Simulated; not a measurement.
# C3H5BS: vertical energies of changing the electron count from a Python script

What does it cost to change the electron count of C3H5BS? Aim: vertical energies of changing the electron count, for C3H5BS, run from a script. SMILES: CSC1=CB1.

All numbers are computed with the Python package of the program. Level of theory: r2SCAN0/def2-SVPD.

## 1. The system

Bond lengths: C1–S2 1.794 Å, S2–C3 1.804 Å, C3–C4 1.358 Å, C3–B5 1.510 Å, C4–B5 1.420 Å, C1–H6 1.109 Å, C1–H7 1.156 Å, C1–H8 1.072 Å, C4–H9 1.130 Å, B5–H10 1.168 Å. Angles (14 of 16 angles, heavy atoms first): C1–S2–C3 94.7°, S2–C3–C4 154.0°, S2–C3–B5 146.9°, C4–C3–B5 59.1°, C3–C4–B5 65.8°, C3–B5–C4 55.1°, S2–C1–H6 113.0°, S2–C1–H7 108.9°, S2–C1–H8 113.0°, C3–C4–H9 142.1°, B5–C4–H9 152.1°, C3–B5–H10 151.7°, C4–B5–H10 153.1°, H6–C1–H7 104.4°.

No structure file is read: the coordinates are typed or built in the script.

## 2. The script

ip_c3h5bs.py reads:

```python
"""Vertical ionisation energy and electron affinity of C3H5BS."""

import dft


def energy_of(molecule, charge=0, unpaired=0):
    calc = (
        molecule.calculation()
        .basis(gaussian="def2-SVPD")
        .functional("r2scan0")
    )
    if charge:
        calc = calc.charge(charge)
    if unpaired:
        calc = calc.spin("collinear", total=unpaired)
    report = calc.run(threads=1, backend="cpu").report
    if report["published_state_doubts"]:
        print("  doubts:", report["published_state_doubts"])
    return report["free_energy_ev"]

geometry_ang = [
    ("C", (-0.0311, -0.1881, 1.8442)),
    ("S", (-0.0438, -1.5451, 0.6705)),
    ("C", (-0.0311, -0.4803, -0.7859)),
    ("C", (-0.6173, 0.2452, -1.7723)),
    ("B", (0.8024, 0.2686, -1.7979)),
    ("H", (0.8317, 0.4947, 1.7088)),
    ("H", (-0.9564, 0.4783, 1.6558)),
    ("H", (-0.0737, -0.5165, 2.8635)),
    ("H", (-1.6285, 0.5567, -2.1701)),
    ("H", (1.8309, 0.6353, -2.2136)),
]
c3h5bs = dft.Crystal.molecule()
for symbol, xyz in geometry_ang:
    c3h5bs = c3h5bs.atom(symbol, xyz)

# total-energy differences at one geometry
parent = energy_of(c3h5bs, 0, 0)
cation = energy_of(c3h5bs, 1, 1)
print(f"E(N)   = {parent:.5f} eV")
print(f"E(N-1) = {cation:.5f} eV  (1 unpaired)")
print(f"vertical ionisation energy {cation - parent:.3f} eV")
anion = energy_of(c3h5bs, -1, 1)
print(f"E(N+1) = {anion:.5f} eV  (1 unpaired)")
print(f"vertical electron affinity {parent - anion:.3f} eV" + ("" if anion < parent else " (unbound in this basis)"))
print(f"fundamental gap IP - EA = {cation + anion - 2 * parent:.3f} eV")
```

## 3. The input behind the calls

The package turns the script's settings into the engine's input (first run):

```yaml
crystal:
  periodic: [false, false, false]
  atoms:
    - { symbol: C, position_ang: [-0.0311, -0.1881, 1.8442] }
    - { symbol: S, position_ang: [-0.0438, -1.5451, 0.6705] }
    - { symbol: C, position_ang: [-0.0311, -0.4803, -0.7859] }
    - { symbol: C, position_ang: [-0.6173, 0.2452, -1.7723] }
    - { symbol: B, position_ang: [0.8024, 0.2686, -1.7979] }
    - { symbol: H, position_ang: [0.8317, 0.4947, 1.7088] }
    - { symbol: H, position_ang: [-0.9564, 0.4783, 1.6558] }
    - { symbol: H, position_ang: [-0.0737, -0.5165, 2.8635] }
    - { symbol: H, position_ang: [-1.6285, 0.5567, -2.1701] }
    - { symbol: H, position_ang: [1.8309, 0.6353, -2.2136] }
basis:
  gaussian:
    orbitals: def2-SVPD
hamiltonian:
  xc: r2scan0
```

## 4. Running it

Started as:

```sh
> python ip_c3h5bs.py
```

The program printed:

```text
E(N)   = -14692.11001 eV
E(N-1) = -14683.73805 eV  (1 unpaired)
vertical ionisation energy 8.372 eV
E(N+1) = -14691.39190 eV  (1 unpaired)
vertical electron affinity -0.718 eV (unbound in this basis)
fundamental gap IP - EA = 9.090 eV
```

It took 72 s on 1 thread of Arm Neoverse V1, shared host; peak memory 0.52 GiB.

## 5. What changed from run to run

The engine's inputs for the other runs:

Run 2, against run 1:

```diff
@@ -18,0 +19,4 @@
+magnetization:
+  spin_polarized: true
+  initial_magnetization: 1.0
+total_charge: 1.0
```

Run 3, against run 1:

```diff
@@ -18,0 +19,4 @@
+magnetization:
+  spin_polarized: true
+  initial_magnetization: 1.0
+total_charge: -1.0
```

Lines on the test bed's own set-up are left out of the output.

## 6. What each run gave

The 3 runs, in the order started:

```tsv
run	system	unpaired or total moment	energy (eV)	<S²>	SCF cycles	CPU time (s)
1	C3H5BS	not set	-14692.1100	0.00	18	9.3
2	C3H5BS, charge +1	1	-14683.7381	0.76	24	25
3	C3H5BS, charge -1	1	-14691.3919	0.76	42	38
```

Totals carry meaning only in balanced differences at one level of theory.

## 7. Summary of results

```
                  quantity      value
vertical ionisation energy   8.372 eV
vertical electron affinity  -0.718 eV
             runs compared          3
```

**Reading.** The ionisation energy is a difference of two total energies at the neutral geometry. The added electron isn't bound in this basis, so the negative affinity reflects the basis as much as the molecule. At this unrelaxed geometry removing an electron costs 8.37 eV and an added one is unbound in this basis (by 0.72 eV). Reading the output:
- The geometry is a force-field or estimated start, not a minimum of this method, and the basis set is short of its limit. All parts are taken at fixed geometry, without zero-point energy. At an unrelaxed start these energies can be a whole eV from those at the minimum, and a small affinity can change sign.
- A negative electron affinity means that the anion is unbound here; its size hangs on the basis and tends to about zero as the basis grows, and so does its part in any gap built on it.
